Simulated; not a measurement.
# F on a two-dimensional sheet of HfTe₂ of the 1T type: a probe moved over the surface at fixed height, part 2 of 2

Aim: map the energy of F on a two-dimensional sheet of HfTe₂ of the 1T type (3 atoms of substrate and one adsorbate in a 1 × 1 cell) over two coordinates, and find its wells, ridges and stiffness.

DFT PBE+D3(BJ), scalar-relativistic, plane waves, PAW. Earlier steps stand in the parts before.

**9. The run at (0/6, 3/6) of the map's two axes**

input.yaml

```yaml
crystal:
  lattice:
    - [3.9048261041, 0.0, 0.0]
    - [-1.952413052, 3.3816786035, 0.0]
    - [0.0, 0.0, 20.8899908526]
  atoms:
    - { symbol: Hf, position: [0.0, 0.0, 0.2774053597] }
    - { symbol: Te, position: [0.3333333333, 0.6666666667, 0.3633314589] }
    - { symbol: Te, position: [0.6666666667, 0.3333333333, 0.1914792605] }
    - { symbol: F, position: [0.3333333333, 1.1666666667, 0.4830059967], spin: 1.0 }
basis:
  ecutwfc: 420
kpoints:
  mp_grid: { grid: [9, 9, 1] }
hamiltonian:
  xc: pbe
  pseudopotentials: { kind: paw, paw: { folder: soft_1 } }
  dispersion: d3bj
scf:
  occupations: { method: gaussian, width: 0.1 }
output:
  forces: true
  eigenvalues: true
  populations: true
magnetization:
  spin_polarized: true
efield:
  axis: 3
  dipole_correction: true
  ramp_width: 0.04
```

Started as:

```sh
dft run input.yaml --threads 1 --pin off --max-ram 3072MiB --backend cpu --events-out ev --progress --plain --runs-dir out
```

What it wrote (excerpt; [...] marks lines left out):

```text
[...]
at 2 of the mixer's solves, the last at iteration 11, it left a direction of its history that read negative out of its fit and stepped the other way along it
SCF converged after 23 iterations
Magnetization: 0.7995 μB (32.8997 up, 32.1003 down)
Absolute magnetization: 0.8397 μB (∫|ρ↑−ρ↓|, with the PAW one-centre terms)
Spin contamination: 0.0140 ħ² per cell (⟨S²⟩ above its minimum at these occupations)
Per-site moments (μB) at R_I (Å): [(0.0036170728856825558, 1.1887276831236508), (0.059335661882940566, 1.1887276831236508), (0.028398382031523936, 1.1887276831236513), (0.6524102490534168, 1.3084716343149616)]
Free energy (F): -30491.039862 eV
[...]
E sigma→0 (E₀):  -30491.029006 eV
Entropy (-TS):   -0.021712 eV (-5.428 meV/atom)
Fermi energy:    -1.612198 eV
Dipole field:    D = -0.233586 V/Å  (p = -0.356088 e·Å, saw-weighted, corrected)
Work function:   Φ+ = 9.9682 eV   Φ− = 5.0886 eV
Levels:          The Fermi level and band energies are counted from a zero that moves with the ramp; work functions are not
[...]
--- Forces (eV/Å), atoms counted from 1 ---
  atom   1  Hf    -0.03725844    -0.02151117     0.24551386
  atom   2  Te     0.01333959     0.00770161     0.65180389
  atom   3  Te     0.00717635     0.00414327    -0.13840800
  atom   4  F      0.01674268     0.00966639    -0.75893556
[...]
--- Band table (eV; the first three rows and the last of 50) ---
[...]
--- Löwdin populations: 4 sites ---
  site symbol       q [e]    m [muB]
     0     Hf     25.6666     0.0018
     1     Te     15.7565     0.0804
     2     Te     16.0835     0.0543
     3      F      7.2798     0.6631
  spilling = 0.003287 (of n_electrons = 65.000000)
```

It took 56 s on 1 thread of Intel Xeon 6975P-C (Granite Rapids), shared host; peak memory 0.76 GiB.

This gives work function 9.97 eV (top face), 5.09 eV (bottom face); dipole along +c -0.356 e·Å per cell.

**10. Point (1/6, 4/6) of the map's two axes**

input.yaml: that of step 9 with these lines changed.

```diff
@@ -9,3 +9,3 @@
     - { symbol: Te, position: [0.6666666667, 0.3333333333, 0.1914792605] }
-    - { symbol: F, position: [0.3333333333, 1.1666666667, 0.4830059967], spin: 1.0 }
+    - { symbol: F, position: [0.5, 1.3333333333, 0.4830059967], spin: 1.0 }
 basis:
```

Started as:

```sh
dft run input.yaml --threads 1 --pin off --max-ram 3072MiB --backend cpu --events-out ev --progress --plain --runs-dir out
```

What it wrote (excerpt; [...] marks lines left out):

```text
[...]
SCF converged after 18 iterations
Magnetization: 0.8023 μB (32.9012 up, 32.0988 down)
Absolute magnetization: 0.8507 μB (∫|ρ↑−ρ↓|, with the PAW one-centre terms)
Spin contamination: 0.0129 ħ² per cell (⟨S²⟩ above its minimum at these occupations)
Per-site moments (μB) at R_I (Å): [(0.009131056122327652, 1.1887276830676627), (0.05560491390543813, 1.1887276830676627), (0.025801754517566538, 1.1887276830676632), (0.6523072701141979, 1.2521820621684734)]
Free energy (F): -30491.071610 eV
[...]
E sigma→0 (E₀):  -30491.064250 eV
Entropy (-TS):   -0.014719 eV (-3.680 meV/atom)
Fermi energy:    -1.537636 eV
Dipole field:    D = -0.231345 V/Å  (p = -0.352672 e·Å, saw-weighted, corrected)
Work function:   Φ+ = 9.8547 eV   Φ− = 5.0219 eV
Levels:          The Fermi level and band energies are counted from a zero that moves with the ramp; work functions are not
[...]
--- Forces (eV/Å), atoms counted from 1 ---
  atom   1  Hf    -0.02873995    -0.01586005     0.23244617
  atom   2  Te     0.13689512    -0.08511357     0.72358468
  atom   3  Te     0.02759925    -0.01659053    -0.12734325
  atom   4  F     -0.13575336     0.11756366    -0.82869222
[...]
--- Band table (eV; the first three rows and the last of 82) ---
[...]
--- Löwdin populations: 4 sites ---
  site symbol       q [e]    m [muB]
     0     Hf     25.6642     0.0138
     1     Te     15.7569     0.0726
     2     Te     16.0855     0.0497
     3      F      7.2796     0.6650
  spilling = 0.003289 (of n_electrons = 65.000000)
```

Wall time 78 s (1 thread of Intel Xeon 6975P-C (Granite Rapids), shared host); peak memory 0.94 GiB.

From the log: work function 9.85 eV (top face), 5.02 eV (bottom face); dipole along +c -0.353 e·Å per cell.

**11. Point (3/6, 2/6) of the map's two axes**

input.yaml: that of step 10 with these lines changed.

```diff
@@ -9,3 +9,3 @@
     - { symbol: Te, position: [0.6666666667, 0.3333333333, 0.1914792605] }
-    - { symbol: F, position: [0.5, 1.3333333333, 0.4830059967], spin: 1.0 }
+    - { symbol: F, position: [0.8333333333, 1.0, 0.4830059967], spin: 1.0 }
 basis:
```

Started as:

```sh
dft run input.yaml --threads 1 --pin off --max-ram 3072MiB --backend cpu --events-out ev --progress --plain --runs-dir out
```

What it wrote (excerpt; [...] marks lines left out):

```text
[...]
SCF converged after 17 iterations
Magnetization: 0.8025 μB (32.9012 up, 32.0988 down)
Absolute magnetization: 0.8541 μB (∫|ρ↑−ρ↓|, with the PAW one-centre terms)
Spin contamination: 0.0157 ħ² per cell (⟨S²⟩ above its minimum at these occupations)
Per-site moments (μB) at R_I (Å): [(0.008579325672883189, 1.1887276830676627), (0.056555114076658634, 1.1887276830676627), (0.024490699216826756, 1.1887276830676632), (0.656369806073137, 1.2521820620880368)]
Free energy (F): -30491.059158 eV
[...]
E sigma→0 (E₀):  -30491.052127 eV
Entropy (-TS):   -0.014061 eV (-3.515 meV/atom)
Fermi energy:    -1.511693 eV
Dipole field:    D = -0.230143 V/Å  (p = -0.350840 e·Å, saw-weighted, corrected)
Work function:   Φ+ = 9.8126 eV   Φ− = 5.0049 eV
Levels:          The Fermi level and band energies are counted from a zero that moves with the ramp; work functions are not
[...]
--- Forces (eV/Å), atoms counted from 1 ---
  atom   1  Hf     0.05802932     0.01038796     0.25584301
  atom   2  Te     0.09562234     0.09326322     0.70251006
  atom   3  Te     0.00428099     0.01619291    -0.13620690
  atom   4  F     -0.15792730    -0.11983753    -0.82213058
[...]
--- Band table (eV; the first three rows and the last of 82) ---
[...]
--- Löwdin populations: 4 sites ---
  site symbol       q [e]    m [muB]
     0     Hf     25.6624     0.0113
     1     Te     15.7601     0.0735
     2     Te     16.0858     0.0471
     3      F      7.2784     0.6690
  spilling = 0.003281 (of n_electrons = 65.000000)
```

Run time: 71 s. Hardware: 1 thread of Intel Xeon 6975P-C (Granite Rapids), shared host; peak memory 0.94 GiB.

Read from this run: work function 9.81 eV (top face), 5.00 eV (bottom face); dipole along +c -0.351 e·Å per cell.

**12. Energy over the grid**

10 points were computed, 26 more follow by symmetry. Energies in eV, from the lowest computed point:

| position of F4 along the second surface vector, from above Te2 ↓, position of F4 along the first surface vector, from above Te2 → | 0/6 | 1/6 | 2/6 | 3/6 | 4/6 | 5/6 |
| --- | --- | --- | --- | --- | --- | --- |
| 5/6 | 0.103 | 0.252 | 0.404 | 0.404 | 0.252 | 0.103 |
| 4/6 | 0.308 | 0.404 | 0.472 | 0.404 | 0.308 | 0.257 |
| 3/6 | 0.436 | 0.404 | 0.404 | 0.436 | 0.417 | 0.417 |
| 2/6 | 0.308 | 0.252 | 0.308 | 0.417 | 0.498 | 0.417 |
| 1/6 | 0.103 | 0.103 | 0.257 | 0.417 | 0.417 | 0.257 |
| 0/6 | 0.000 | 0.103 | 0.308 | 0.436 | 0.308 | 0.103 |

The magnetic moment (μB per cell) at each point:

```csv
"position of F4 along the second surface vector, from above Te2 ↓, position of F4 along the first surface vector, from above Te2 →",0/6,1/6,2/6,3/6,4/6,5/6
5/6,0.821,0.806,0.802,0.802,0.806,0.821
4/6,0.804,0.802,0.793,0.802,0.804,0.808
3/6,0.799,0.802,0.802,0.799,0.802,0.802
2/6,0.804,0.806,0.804,0.802,0.797,0.802
1/6,0.821,0.821,0.808,0.802,0.802,0.808
0/6,0.835,0.821,0.804,0.799,0.804,0.821
```

Energy (eV) at eleven even steps along the easiest path on the interpolated surface, from (0/6, 0/6) of the map's two axes: 0.000, 0.030, 0.104, 0.210, 0.320, 0.414, 0.404, 0.275, 0.152, 0.048, 0.000.

**13. What came out**

This closing draws on all 2 parts.

```
                     quantity                                                                                                              value
                 lowest point                                              the top site over a surface Te atom, (0/6, 0/6) of the map's two axes
       highest computed point                                                        (4/6, 2/6) of the map's two axes, 0.498 eV above the lowest
magnetic moment (μB per cell)  0.793 at (2/6, 4/6) of the map's two axes to 0.835 at (0/6, 0/6) of the map's two axes; 0.835 at the lowest point
          time for all points                                                                                   8.2 min on 1 thread, shared host
```

What this shows: The lowest computed point is at the top site over a surface Te atom, (0/6, 0/6) of the map's two axes. No other kind of well shows on this grid. The highest computed point, a threefold hollow over a second-layer Hf atom, (4/6, 2/6) of the map's two axes, lies 0.498 eV above the lowest. On the interpolated surface the easiest way out of the lowest well to its copy in the next cell or period passes a barrier of about 0.43 eV. The host is rigid and the atom is kept to this plane, so wells and barriers of the map are not those of diffusion. The runs treat Hf, Te without spin-orbit coupling.
